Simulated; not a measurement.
**BaHI: one candidate structure**

Aim: relax BaHI from this start, YSiAu type (P6_3mc, No. 186), and see where it ends.

Computed with an electronic-structure code (DFT PBEsol, scalar-relativistic, plane waves, PAW, unless a step's input says otherwise).

**1. The starting structure**

Symmetry: P6_3mc, No. 186, hexagonal system. The conventional cell has a = 4.956 Å, b = 4.956 Å, c = 8.722 Å, α = 90.00°, β = 90.00°, γ = 120.00°. Ba (site symmetry 3m) has 6 H at 3.47 to 3.73 Å and 6 I at 3.51 to 3.68 Å as nearest neighbours. H (site symmetry 3m) is surrounded by 3 I at 2.88 Å and 6 Ba at 3.47 to 3.73 Å. I (site symmetry 3m) is surrounded by 3 H at 2.88 Å and 6 Ba at 3.51 to 3.68 Å.

Coordinates:

```xyz
6
Lattice="4.9564 0.0000 0.0000 -2.4782 4.2923 0.0000 0.0000 0.0000 8.7222" Properties=species:S:1:pos:R:3 pbc="T T T"
Ba    0.0000    0.0000    0.0000
Ba    0.0000    0.0000    4.3611
H     0.0000    2.8616    6.7597
H     2.4782    1.4308    2.3986
I     0.0000    2.8616    2.0410
I     2.4782    1.4308    6.4021
```

**2. Probe: one point at the start**

File input.yaml:

```yaml
crystal:
  lattice:
    - [4.9563528915, 0.0, 0.0]
    - [-2.4781764458, 4.2923275141, 0.0]
    - [0.0, 0.0, 8.7221612243]
  atoms:
    - { symbol: Ba, position: [0.0, 0.0, 0.0] }
    - { symbol: Ba, position: [0.0, 0.0, 0.5] }
    - { symbol: H, position: [0.3333333333, 0.6666666667, 0.775] }
    - { symbol: H, position: [0.6666666667, 0.3333333333, 0.275] }
    - { symbol: I, position: [0.3333333333, 0.6666666667, 0.234] }
    - { symbol: I, position: [0.6666666667, 0.3333333333, 0.734] }
basis:
  ecutwfc: 420
kpoints:
  mp_grid: { grid: [6, 6, 2] }
hamiltonian:
  xc: pbesol
scf:
  occupations: { method: gaussian, width: 0.1 }
  lower_state_search: "off"
output:
  forces: true
  stress: true
  eigenvalues: true
```

The run is started by

```
dft run input.yaml --threads 1 --pin off --max-ram 2560MiB --backend cpu --events-out ev --progress --plain --runs-dir out
```

Log (excerpt; [...] marks lines left out):

```text
[...]
SCF converged after 7 iterations
Free energy (F): -26624.797090 eV
[...]
E sigma→0 (E₀):  -26624.796880 eV
Entropy (-TS):   -0.000420 eV (-0.070 meV/atom)
Fermi energy:    7.464864 eV
[...]
--- Forces (eV/Å), atoms counted from 1 ---
  atom   1  Ba    -0.00000000    -0.00000000    -0.50849882
  atom   2  Ba     0.00000000    -0.00000000    -0.50849882
  atom   3  H     -0.00000000     0.00000000     0.52856155
  atom   4  H      0.00000000     0.00000000     0.52856155
  atom   5  I      0.00000000     0.00000000    -0.02005896
  atom   6  I     -0.00000000     0.00000000    -0.02005896
[...]
--- Stress (GPa, compression-positive) ---
       -0.163010       0.000000      -0.000000
        0.000000      -0.163010      -0.000000
       -0.000000      -0.000000      -4.573272
  P = ⅓ Tr σ = -1.6331 GPa (-16.331 kbar)
--- Band table (eV; the first three rows and the last of 14) ---
[...]
```

Run time: 7.9 s. Hardware: 1 thread of Arm Neoverse V1, shared host; peak memory 0.39 GiB.

Read-out: pressure -1.6 GPa, largest force 0.53 eV/Å, gap on this mesh 0.28 eV. With stress or forces this large, a rough relaxation on a coarse mesh goes ahead of the careful one.

**3. A loose first relaxation**

input.yaml, as its differences from that of step 2:

```diff
@@ -25 +25,6 @@
   eigenvalues: true
+relax:
+  adjacent_minimum: "off"
+  f_tol: 0.04
+  max_steps: 70
+  cell: { stress_tol: 0.4 }
```

The run is started by

```
dft run input.yaml --threads 1 --pin off --max-ram 2560MiB --backend cpu --events-out ev --progress --plain --runs-dir out
```

Log:

```text
Warning: RAYON_NUM_THREADS=1 ignored (pool sized by the plan → 1); use --threads N
Engine: dft, aarch64-unknown-linux-gnu
Pseudopotentials: kind: paw
Pseudopotential: Ba, paw, valence charge 10, recommended cutoff 420 eV (normal), Ba.paw
Pseudopotential: H, paw, valence charge 1, recommended cutoff 420 eV (normal), H.paw
Pseudopotential: I, paw, valence charge 17, recommended cutoff 420 eV (normal), I.paw
Functional definition: PBEsol
  exchange = pbesol_x
  correlation = pbesol_c
Crystal: 6 atoms, lattice volume = 185.558 Å³
Basis set: ecut = 420 eV, 3635 PW (Γ), exchange–correlation on 72×72×120 points (8 copies of the dense FFT grid, shifted against one another)
Bands: 34, of which v1, the nominal top of the filled ones, is band 28 counted from 1 (27 counted from 0)
Symmetry: 12 space group operations
Space group: P63mc (ITA 186), of the structure as read, at distance tolerance 5.7e-5 Å
k-points: 14 of 72
Non-local potential: Ba, projectors of the file, l = 0: 3, l = 1: 2, l = 2: 2, l = 3: 2
Non-local potential: H, projectors of the file, l = 0: 2, l = 1: 1
Non-local potential: I, projectors of the file, l = 0: 2, l = 1: 2, l = 2: 2, l = 3: 2
PAW form: soft (Blöchl's): semilocal exchange-correlation on the pseudo side does not see the compensation charge
PAW frozen core: Ba, regenerated for the run's functional, and the local potential with it (the file was generated under x = pbe(κ = 0.804, μ = 0.2195149727645171), c = pbe(β = 0.06672455060314922))
PAW frozen core: I, regenerated for the run's functional, and the local potential with it (the file was generated under x = pbe(κ = 0.804, μ = 0.2195149727645171), c = pbe(β = 0.06672455060314922))
PAW one-centre angular grid: Ba, 194 points (default); XC on 64 Gauss nodes
PAW one-centre angular grid: H, 110 points (default); XC on 64 Gauss nodes
PAW one-centre angular grid: I, 590 points (default); XC on 64 Gauss nodes
Initial density: superposition of atomic densities (neutral atoms: chi_scale 0, normalization atom), corrected by the library's trained network
Initial wavefunctions: pseudopotential atomic-orbital guess
Functional: x = pbesol(κ = 0.804, μ = 0.12345679012345678), c = pbesol(β = 0.046)
SCF iter   1: F=—  HF=-26624.802020 eV  |F-HF|=—  |Δ(HF+E_count)|=         —  Δρ=4.03e-3  dr2=3.26e-2  ethr=1.77e-3  ⟨swp⟩=11.3  Hψ=2590  notcnv=0
preconditioner: auto → Resta (q_TF=auto, 2.234 Å⁻¹)  ε∞=3.1  [insulator: Δε(μ)=0.205 eV  Ē_g=10.597 eV  σ=0.100 eV  W_gap=0.83  n_scr=36 (ndim 8)  ℏωp=15.4 eV  f_vac=0.000  D(μ)=0.21/eV (n_scr^D=0)  ε∞_Penn≈3.1]
SCF iter   2: F=—  HF=-26624.797141 eV  |F-HF|=—  |Δ(HF+E_count)|=   4.88e-3  Δρ=1.75e-3  dr2=6.88e-3  ethr=5.83e-5  ⟨swp⟩=2.1  Hψ=794  notcnv=0  defer=2
SCF iter   3: F=—  HF=-26624.797000 eV  |F-HF|=—  |Δ(HF+E_count)|=   1.41e-4  Δρ=4.16e-4  dr2=5.24e-4  ethr=1.23e-5  ⟨swp⟩=2.4  Hψ=769  notcnv=0  defer=4
SCF iter   4: F=—  HF=-26624.797132 eV  |F-HF|=—  |Δ(HF+E_count)|=   1.31e-4  Δρ=1.04e-4  dr2=3.73e-5  ethr=9.36e-7  ⟨swp⟩=2.1  Hψ=818  notcnv=0  defer=2
SCF iter   5: F=—  HF=-26624.797087 eV  |F-HF|=—  |Δ(HF+E_count)|=   4.47e-5  Δρ=3.71e-5  dr2=4.10e-6  ethr=6.66e-8  ⟨swp⟩=2.0  Hψ=843  notcnv=0  defer=2
SCF iter   6: F=—  HF=-26624.797090 eV  |F-HF|=—  |Δ(HF+E_count)|=   2.74e-6  Δρ=8.24e-6  dr2=2.29e-7  ethr=7.32e-9  ⟨swp⟩=2.1  Hψ=603  notcnv=0  defer=2
SCF iter   7: F=-26624.797090 eV  HF=-26624.797090 eV  |F-HF|=5.28e-9  |Δ(HF+E_count)|=   1.57e-7  Δρ=1.60e-6  dr2=4.90e-9  ethr=1.79e-10  ⟨swp⟩=12.1  Hψ=2748  notcnv=0
SCF 1 converged in 7 iterations: F = -26624.797090 eV  dr2 = 4.90e-9
relax step   1: F+E_penalty+E_count = -26624.79708984 eV  Δ(F+E_penalty+E_count) = +0.000e0 eV  max|allowed force component| = 5.286e-1 eV/Å  Δτ_max = 0.0000 Å  P = -1.633 GPa  Ω = 185.558 Å³  (7 SCF iters, dr2 threshold 1.00e-7 eV, accepted)
Crystal: 6 atoms, lattice volume = 177.452 Å³
Basis set: ecut = 420 eV, 3441 PW (Γ), exchange–correlation on 72×72×120 points (8 copies of the dense FFT grid, shifted against one another)
Initial density: handed on by an earlier stage of this run
Initial wavefunctions: those handed on with the density
iter 1 solved again at ethr=4.12e-4 eV; its pass at ethr=3.10e-3 eV (dr2=2.30e-1 eV) is discarded
SCF iter   1: F=—  HF=-26625.402740 eV  |F-HF|=—  |Δ(HF+E_count)|=         —  Δρ=7.80e-3  dr2=2.34e-1  ethr=4.12e-4  ⟨swp⟩=1.4  Hψ=3152  notcnv=0
preconditioner: auto → Resta (q_TF=auto, 2.251 Å⁻¹)  ε∞=3.2  [insulator: Δε(μ)=0.460 eV  Ē_g=10.676 eV  σ=0.100 eV  W_gap=1.00  n_scr=34 (ndim 8)  ℏωp=15.8 eV  f_vac=0.003  D(μ)=0.00/eV (n_scr^D=0)  ε∞_Penn≈3.2]
SCF iter   2: F=—  HF=-26625.337479 eV  |F-HF|=—  |Δ(HF+E_count)|=   6.53e-2  Δρ=3.62e-3  dr2=5.19e-2  ethr=4.12e-4  ⟨swp⟩=2.6  Hψ=811  notcnv=0
SCF iter   3: F=—  HF=-26625.320841 eV  |F-HF|=—  |Δ(HF+E_count)|=   1.66e-2  Δρ=7.92e-4  dr2=2.22e-3  ethr=9.26e-5  ⟨swp⟩=2.0  Hψ=731  notcnv=0
SCF iter   4: F=—  HF=-26625.320440 eV  |F-HF|=—  |Δ(HF+E_count)|=   4.02e-4  Δρ=2.22e-4  dr2=1.42e-4  ethr=3.96e-6  ⟨swp⟩=2.0  Hψ=824  notcnv=0
SCF iter   5: F=—  HF=-26625.320430 eV  |F-HF|=—  |Δ(HF+E_count)|=   9.36e-6  Δρ=5.69e-5  dr2=6.83e-6  ethr=2.54e-7  ⟨swp⟩=2.2  Hψ=840  notcnv=0
SCF iter   6: F=-26625.320437 eV  HF=-26625.320437 eV  |F-HF|=1.38e-7  |Δ(HF+E_count)|=   6.15e-6  Δρ=1.51e-5  dr2=4.64e-7  ethr=1.07e-9  ⟨swp⟩=10.5  Hψ=2907  notcnv=0
SCF 2 converged in 6 iterations: F = -26625.320437 eV  dr2 = 4.64e-7
relax step   2: F+E_penalty+E_count = -26625.32043664 eV  Δ(F+E_penalty+E_count) = -5.233e-1 eV  max|allowed force component| = 6.445e-1 eV/Å  Δτ_max = 0.1813 Å  P = -1.017 GPa  Ω = 177.452 Å³  energy of the carried Pulay correction = +1.365e-3 eV  (6 SCF iters, dr2 threshold 6.00e-7 eV, accepted)
Crystal: 6 atoms, lattice volume = 172.584 Å³
Basis set: ecut = 420 eV, 3369 PW (Γ), exchange–correlation on 72×72×120 points (8 copies of the dense FFT grid, shifted against one another)
iter 1 solved again at ethr=3.60e-4 eV; its pass at ethr=3.10e-3 eV (dr2=2.01e-1 eV) is discarded
SCF iter   1: F=—  HF=-26625.826617 eV  |F-HF|=—  |Δ(HF+E_count)|=         —  Δρ=7.77e-3  dr2=2.07e-1  ethr=3.60e-4  ⟨swp⟩=1.4  Hψ=2911  notcnv=0
preconditioner: auto → Resta (q_TF=auto, 2.262 Å⁻¹)  ε∞=3.2  [insulator: Δε(μ)=0.713 eV  Ē_g=10.758 eV  σ=0.100 eV  W_gap=1.00  n_scr=34 (ndim 8)  ℏωp=16.0 eV  f_vac=0.013  D(μ)=0.00/eV (n_scr^D=0)  ε∞_Penn≈3.2]
SCF iter   2: F=—  HF=-26625.768886 eV  |F-HF|=—  |Δ(HF+E_count)|=   5.77e-2  Δρ=3.75e-3  dr2=5.01e-2  ethr=3.60e-4  ⟨swp⟩=2.6  Hψ=767  notcnv=0
SCF iter   3: F=—  HF=-26625.752653 eV  |F-HF|=—  |Δ(HF+E_count)|=   1.62e-2  Δρ=7.49e-4  dr2=1.85e-3  ethr=8.95e-5  ⟨swp⟩=2.3  Hψ=714  notcnv=0
SCF iter   4: F=—  HF=-26625.752340 eV  |F-HF|=—  |Δ(HF+E_count)|=   3.13e-4  Δρ=2.20e-4  dr2=1.29e-4  ethr=3.30e-6  ⟨swp⟩=2.1  Hψ=864  notcnv=0
SCF iter   5: F=—  HF=-26625.752353 eV  |F-HF|=—  |Δ(HF+E_count)|=   1.33e-5  Δρ=5.91e-5  dr2=7.93e-6  ethr=2.30e-7  ⟨swp⟩=2.2  Hψ=844  notcnv=0
SCF iter   6: F=—  HF=-26625.752360 eV  |F-HF|=—  |Δ(HF+E_count)|=   6.28e-6  Δρ=2.02e-5  dr2=6.90e-7  ethr=1.42e-8  ⟨swp⟩=2.0  Hψ=868  notcnv=0
SCF iter   7: F=-26625.752360 eV  HF=-26625.752360 eV  |F-HF|=4.02e-8  |Δ(HF+E_count)|=   2.48e-7  Δρ=4.43e-6  dr2=5.87e-8  ethr=1.07e-9  ⟨swp⟩=9.4  Hψ=2676  notcnv=0
SCF 3 converged in 7 iterations: F = -26625.752360 eV  dr2 = 5.87e-8
relax step   3: F+E_penalty+E_count = -26625.75236001 eV  Δ(F+E_penalty+E_count) = -4.319e-1 eV  max|allowed force component| = 6.392e-1 eV/Å  Δτ_max = 0.1969 Å  P = -0.587 GPa  Ω = 172.584 Å³  energy of the carried Pulay correction = +2.215e-3 eV  (7 SCF iters, dr2 threshold 6.00e-7 eV, accepted)
[... from here on, the SCF cycles and remarks between the steps are left out ...]
relax step   4: F+E_penalty+E_count = -26626.20291798 eV  Δ(F+E_penalty+E_count) = -4.506e-1 eV  max|allowed force component| = 5.129e-1 eV/Å  Δτ_max = 0.1966 Å  P = -0.261 GPa  Ω = 169.999 Å³  energy of the carried Pulay correction = +2.675e-3 eV  (6 SCF iters, dr2 threshold 6.00e-7 eV, accepted)
relax step   5: F+E_penalty+E_count = -26626.69696858 eV  Δ(F+E_penalty+E_count) = -4.941e-1 eV  max|allowed force component| = 2.711e-1 eV/Å  Δτ_max = 0.1960 Å  P = +0.101 GPa  Ω = 168.573 Å³  energy of the carried Pulay correction = +2.932e-3 eV  (6 SCF iters, dr2 threshold 6.00e-7 eV, accepted)
relax step   6: F+E_penalty+E_count = -26627.15172100 eV  Δ(F+E_penalty+E_count) = -4.548e-1 eV  max|allowed force component| = 1.802e-1 eV/Å  Δτ_max = 0.1591 Å  P = +0.436 GPa  Ω = 167.748 Å³  energy of the carried Pulay correction = +3.082e-3 eV  (6 SCF iters, dr2 threshold 6.00e-7 eV, accepted)
relax step   7: F+E_penalty+E_count = -26627.47888330 eV  Δ(F+E_penalty+E_count) = -3.272e-1 eV  max|allowed force component| = 1.712e-1 eV/Å  Δτ_max = 0.0745 Å  P = +0.473 GPa  Ω = 167.218 Å³  energy of the carried Pulay correction = +3.179e-3 eV  (6 SCF iters, dr2 threshold 6.00e-7 eV, accepted)
relax step   8: F+E_penalty+E_count = -26627.70732603 eV  Δ(F+E_penalty+E_count) = -2.284e-1 eV  max|allowed force component| = 6.797e-2 eV/Å  Δτ_max = 0.0388 Å  P = +0.373 GPa  Ω = 166.480 Å³  energy of the carried Pulay correction = +3.313e-3 eV  (6 SCF iters, dr2 threshold 6.00e-7 eV, accepted)
relax step   9: F+E_penalty+E_count = -26627.78779141 eV  Δ(F+E_penalty+E_count) = -8.047e-2 eV  max|allowed force component| = 8.737e-2 eV/Å  Δτ_max = 0.0110 Å  P = -0.168 GPa  Ω = 169.441 Å³  energy of the carried Pulay correction = +2.776e-3 eV  (6 SCF iters, dr2 threshold 6.00e-7 eV, accepted)
relax step  10: F+E_penalty+E_count = -26627.79446816 eV  Δ(F+E_penalty+E_count) = -6.677e-3 eV  max|allowed force component| = 4.868e-2 eV/Å  Δτ_max = 0.0322 Å  P = +0.080 GPa  Ω = 167.009 Å³  energy of the carried Pulay correction = +3.217e-3 eV  (5 SCF iters, dr2 threshold 4.77e-7 eV, accepted)
relax step  11: F+E_penalty+E_count = -26627.79605801 eV  Δ(F+E_penalty+E_count) = -1.590e-3 eV  max|allowed force component| = 7.152e-3 eV/Å  Δτ_max = 0.0170 Å  P = +0.021 GPa  Ω = 167.243 Å³  energy of the carried Pulay correction = +3.174e-3 eV  (6 SCF iters, dr2 threshold 1.48e-7 eV, accepted)
Basis set: ecut = 420 eV, 3293 PW (Γ), exchange–correlation on 60×60×144 points (8 copies of the dense FFT grid, shifted against one another)
Initial wavefunctions: pseudopotential atomic-orbital guess (no wavefunctions were taken with the density)
iter 1 solved again at ethr=1.25e-6 eV; its pass at ethr=3.10e-3 eV (dr2=7.02e-4 eV) is discarded
SCF iter   1: F=—  HF=-26627.802141 eV  |F-HF|=—  |Δ(HF+E_count)|=         —  Δρ=9.34e-4  dr2=6.14e-5  ethr=1.25e-6  ⟨swp⟩=3.2  Hψ=3911  notcnv=0
preconditioner: auto → Resta (q_TF=auto, 2.274 Å⁻¹)  ε∞=3.2  [insulator: Δε(μ)=2.505 eV  Ē_g=10.938 eV  σ=0.100 eV  W_gap=1.00  n_scr=36 (ndim 8)  ℏωp=16.2 eV  f_vac=0.022  D(μ)=0.00/eV (n_scr^D=0)  ε∞_Penn≈3.2]
SCF iter   2: F=—  HF=-26627.806259 eV  |F-HF|=—  |Δ(HF+E_count)|=   4.12e-3  Δρ=4.73e-4  dr2=1.51e-5  ethr=1.10e-7  ⟨swp⟩=2.4  Hψ=712  notcnv=0
SCF iter   3: F=—  HF=-26627.807634 eV  |F-HF|=—  |Δ(HF+E_count)|=   1.38e-3  Δρ=3.83e-5  dr2=1.90e-7  ethr=2.69e-8  ⟨swp⟩=2.1  Hψ=692  notcnv=0
SCF iter   4: F=—  HF=-26627.807637 eV  |F-HF|=—  |Δ(HF+E_count)|=   3.17e-6  Δρ=3.39e-6  dr2=9.91e-9  ethr=3.40e-10  ⟨swp⟩=2.0  Hψ=868  notcnv=0
SCF iter   5: F=-26627.807637 eV  HF=-26627.807637 eV  |F-HF|=1.27e-9  |Δ(HF+E_count)|=   3.12e-8  Δρ=7.13e-7  dr2=1.39e-9  ethr=6.86e-12  ⟨swp⟩=7.2  Hψ=2459  notcnv=0
SCF 12 converged in 5 iterations: F = -26627.807637 eV  dr2 = 1.39e-9
relax step  12: F+E_penalty+E_count = -26627.80763691 eV  Δ(F+E_penalty+E_count) = -1.158e-2 eV  max|allowed force component| = 8.190e-3 eV/Å  Δτ_max = 0.0000 Å  P = +0.132 GPa  Ω = 167.243 Å³  stress off target by 3.99e-1 GPa  SCF on the basis re-selected at this cell (its energy is not comparable with the rows above)  (5 SCF iters)
basis re-selected at this cell: Δ(F+E_penalty+E_count) = -1.158e-2 eV, ΔP = +0.111 GPa vs the last step (what re-selecting the basis moved, of the pressure what is left beyond the Pulay correction that the steps carried, after the strain that the cell walked since its last selection, with what the two solves' SCF thresholds leave and, on support functions, any second-order correction that the steps lacked; it is no measure of the basis error at this ecutwfc). The dense FFT grid was sized anew with the basis: this SCF ran on 30×30×72 points, the steps before it on 36×36×60, so part of this shift can come from that change (see relax.cell in the input reference). This SCF's stress stands 3.99e-1 GPa from its target on what of the cell is left free (relax.cell.stress_tol is 4.00e-1 GPa) and its largest allowed force component is 8.19e-3 eV/Å (relax.f_tol is 4.00e-2 eV/Å): within both
SCF converged after 5 iterations
Free energy (F): -26627.807637 eV
Harris-Foulkes:  -26627.807637 eV  (|F-HF|=1.27e-9)
Internal energy: -26627.807637 eV  (E = F + TS)
E sigma→0 (E₀):  -26627.807637 eV
Fermi energy:    8.121705 eV
--- Per-component energies (eV) ---
  E_band       = -830.429837
  E_kinetic    = 744.401857
  E_local      = -4679.958973  (includes V_loc(G=0)·N_el)
  E_nonlocal   = -57.398320
  E_hartree    = 2313.610681
  E_xc         = -607.434291
  E_vxc        = -553.463870  (∫ρ·V_xc dr)
  E_paw        = -19756.182795  (= ΣΔE_a)
  E_vpaw       = -911.230136  (= ΣTr[D̂ρ^β])
  E_aug_tail   = -0.002040  (compensation charges beyond the density's cutoff)
  E_ewald      = -4585.970907
  E_core_change = 1.127150  (= ΣΔE_core)
  E_smearing   = -0.000000  (= −TS)
  E_closure    = -0.000000  (closes the sum)
  Σ components = -26627.807637   (vs F -26627.807637, Δ=0.00e0)
--- Forces (eV/Å), atoms counted from 1 ---
  atom   1  Ba    -0.00000000     0.00000000    -0.00454024
  atom   2  Ba     0.00000000    -0.00000000    -0.00454024
  atom   3  H     -0.00000000     0.00000000     0.00819497
  atom   4  H      0.00000000    -0.00000000     0.00819497
  atom   5  I     -0.00000000    -0.00000000    -0.00363976
  atom   6  I      0.00000000     0.00000000    -0.00363976
  max |Σ_I F_I| component: 2.99e-5 eV/Å
--- Stress (GPa, compression-positive) ---
       -0.001259      -0.000000      -0.000000
       -0.000000      -0.001259      -0.000000
       -0.000000      -0.000000       0.399401
  P = ⅓ Tr σ = 0.1323 GPa (1.323 kbar)
--- Band table (eV; the first three rows and the last of 14) ---
  k-point 0: bands = ["-37.4427", "-37.4427", "-37.4384", "-37.4384", "-37.4384", "-37.4384", "-37.4138", "-37.4138", "-37.4138", "-37.4138", "-19.8247", "-19.8206", "-6.2229", "-5.4498", "-5.1178", "-4.8010", "-4.8010", "-4.7908", "-4.7908", "-4.1172", "2.9034", "4.7446", "4.9223", "5.5326", "5.5326", "5.8119", "5.8119", "6.8751", "9.8713", "10.2392", "10.2392", "10.6839", "10.6839", "10.7988"]
  k-point 1: bands = ["-37.4427", "-37.4427", "-37.4384", "-37.4384", "-37.4384", "-37.4384", "-37.4138", "-37.4138", "-37.4138", "-37.4138", "-19.8227", "-19.8227", "-5.9726", "-5.9726", "-4.7959", "-4.7959", "-4.7959", "-4.7959", "-4.4858", "-4.4858", "3.4811", "3.4811", "5.6648", "5.6648", "5.6648", "5.6648", "6.2352", "6.2352", "10.3323", "10.3323", "10.5772", "10.5772", "10.5772", "10.5772"]
  k-point 2: bands = ["-37.4426", "-37.4426", "-37.4384", "-37.4384", "-37.4384", "-37.4384", "-37.4138", "-37.4138", "-37.4137", "-37.4137", "-19.8125", "-19.8086", "-6.0916", "-5.5635", "-5.1115", "-4.9657", "-4.8347", "-4.8225", "-4.7287", "-4.2197", "3.2659", "4.5672", "4.7708", "5.0359", "5.4268", "5.5032", "5.6722", "6.8624", "9.5728", "10.0117", "10.6741", "10.7371", "11.1084", "11.4666"]
  k-point 13: bands = ["-37.4424", "-37.4424", "-37.4385", "-37.4385", "-37.4385", "-37.4385", "-37.4136", "-37.4136", "-37.4136", "-37.4136", "-19.7677", "-19.7677", "-5.6510", "-5.6510", "-5.2561", "-5.2561", "-5.0658", "-5.0658", "-4.5826", "-4.5826", "4.0164", "4.0164", "4.3287", "4.3287", "4.3710", "4.3710", "6.4785", "6.4785", "10.2365", "10.2365", "10.8120", "10.8120", "11.8382", "11.8382"]
--- Relaxed structure (11 steps of the walk, 11 accepted, 1 SCFs on fresh bases) ---
  F+E_penalty+E_count = -26627.80763691 eV   max|allowed force component| = 8.190e-3 eV/Å   (the final SCF, on the basis selected at the relaxed cell)
  cell:  # Å, volume = 167.2425 Å³
    - [4.33048014107513, 2.522216681606347e-11, 2.9041362455413063e-29]
    - [-2.1652400705594084, 3.750305812742472, 4.318245607801298e-18]
    - [-3.239645972978086e-33, 8.774827706764922e-18, 10.297788209148665]
  atoms:
    - { symbol: Ba, position: [-1.3468289437571396e-18, -2.6936578874870943e-18, -0.07163944279010012] }
    - { symbol: Ba, position: [-1.3468289437571279e-18, -2.6936578874870905e-18, 0.4283605572099] }
    - { symbol: H, position: [0.33333333333333337, 0.6666666666666665, 0.8943358804058673] }
    - { symbol: H, position: [0.6666666666666667, 0.33333333333333326, 0.3943358804058672] }
    - { symbol: I, position: [0.33333333333333337, 0.6666666666666665, 0.186303562384233] }
    - { symbol: I, position: [0.6666666666666667, 0.33333333333333326, 0.6863035623842331] }
```

It took 1.9 min on 1 thread of Arm Neoverse V1, shared host; peak memory 0.42 GiB.

The steps of the relaxation:

```csv
step,energy from step 1 (eV/cell),largest force component (eV/Å),pressure (GPa),volume (Å³)
1,0.0000,0.5286,-1.63,185.56
2,-0.5233,0.6445,-1.02,177.45
3,-0.9553,0.6392,-0.59,172.58
4,-1.4058,0.5129,-0.26,170.00
5,-1.8999,0.2711,0.10,168.57
6,-2.3546,0.1802,0.44,167.75
7,-2.6818,0.1712,0.47,167.22
8,-2.9102,0.0680,0.37,166.48
9,-2.9907,0.0874,-0.17,169.44
10,-2.9974,0.0487,0.08,167.01
11,-2.9990,0.0072,0.02,167.24
12,-3.0105,0.0082,0.13,167.24
```

Step 1 is the start. Step 12 repeats the geometry before it on a plane-wave basis chosen anew for that cell, so its energy need not be comparable with the rows above.

|  | before | after | change |
| --- | --- | --- | --- |
| a (Å) | 4.956 | 4.330 | -12.6 % |
| b (Å) | 4.956 | 4.330 | -12.6 % |
| c (Å) | 8.722 | 10.298 | +18.1 % |
| volume (Å³/atom) | 30.93 | 27.87 | -9.9 % |
| shortest distance (Å) | 2.884 | 2.525 | -12.5 % |
| space group (0.01 Å) | P6_3mc | P6_3mc | same |

Forces and stress were held to the start's 12 operations: a distortion of lower symmetry was not tested.

[end of part 1 of 2]
